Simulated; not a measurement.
# ZrSe3: the cost of one run

Computed with an electronic-structure code (DFT PBE, scalar-relativistic, plane waves, PAW, unless a step's input says otherwise).

1 further run of the same task is left out (it didn't finish).

**1. Starting point**

Symmetry: Pm-3n, No. 223, cubic system. The conventional cell has a = 5.796 Å, b = 5.796 Å, c = 5.796 Å, α = 90.00°, β = 90.00°, γ = 90.00°. Zr (site symmetry m-3) is surrounded by 12 Se at 3.24 Å. Se (site symmetry -4m2) has 2 Se at 2.90 Å and 4 Zr at 3.24 Å as nearest neighbours.

Coordinates:

```
Zr Se
1.0
     5.79623    0.00000    0.00000
     0.00000    5.79623    0.00000
     0.00000    0.00000    5.79623
Zr Se
2 6
Direct
  0.00000 0.00000 0.00000
  0.50000 0.50000 0.50000
  0.00000 0.50000 0.25000
  0.00000 0.50000 0.75000
  0.25000 0.00000 0.50000
  0.75000 0.00000 0.50000
  0.50000 0.75000 0.00000
  0.50000 0.25000 0.00000
```

This is candidate A: A15 type (Pm-3n, No. 223).

(A quick probe on a coarse mesh, which set the mesh and smearing, is not shown.)

**3. Rough relaxation on the coarse mesh (candidate A)**

Contents of input.yaml:

```yaml
crystal:
  lattice:
    - [5.7962269988, 0.0, 0.0]
    - [0.0, 5.7962269988, 0.0]
    - [0.0, 0.0, 5.7962269988]
  atoms:
    - { symbol: Zr, position: [0.0, 0.0, 0.0] }
    - { symbol: Zr, position: [0.5, 0.5, 0.5] }
    - { symbol: Se, position: [0.0, 0.5, 0.25] }
    - { symbol: Se, position: [0.0, 0.5, 0.75] }
    - { symbol: Se, position: [0.25, 0.0, 0.5] }
    - { symbol: Se, position: [0.75, 0.0, 0.5] }
    - { symbol: Se, position: [0.5, 0.75, 0.0] }
    - { symbol: Se, position: [0.5, 0.25, 0.0] }
basis:
  ecutwfc: 420
kpoints:
  mp_grid: { grid: [4, 4, 4] }
hamiltonian:
  xc: pbe
scf:
  occupations: { method: gaussian, width: 0.1 }
  lower_state_search: "off"
output:
  forces: true
  stress: true
  eigenvalues: true
relax:
  adjacent_minimum: "off"
  f_tol: 0.04
  max_steps: 70
  cell: { stress_tol: 0.4 }
```

Command:

```console
> dft run input.yaml --threads 1 --pin off --max-ram 2560MiB --backend cpu --events-out ev --progress --plain --runs-dir out
```

Q: Estimate wall time and peak memory on 1 thread of Intel Xeon 6975P-C (Granite Rapids), shared host.

About 28 s, with a peak of 0.54 GiB.
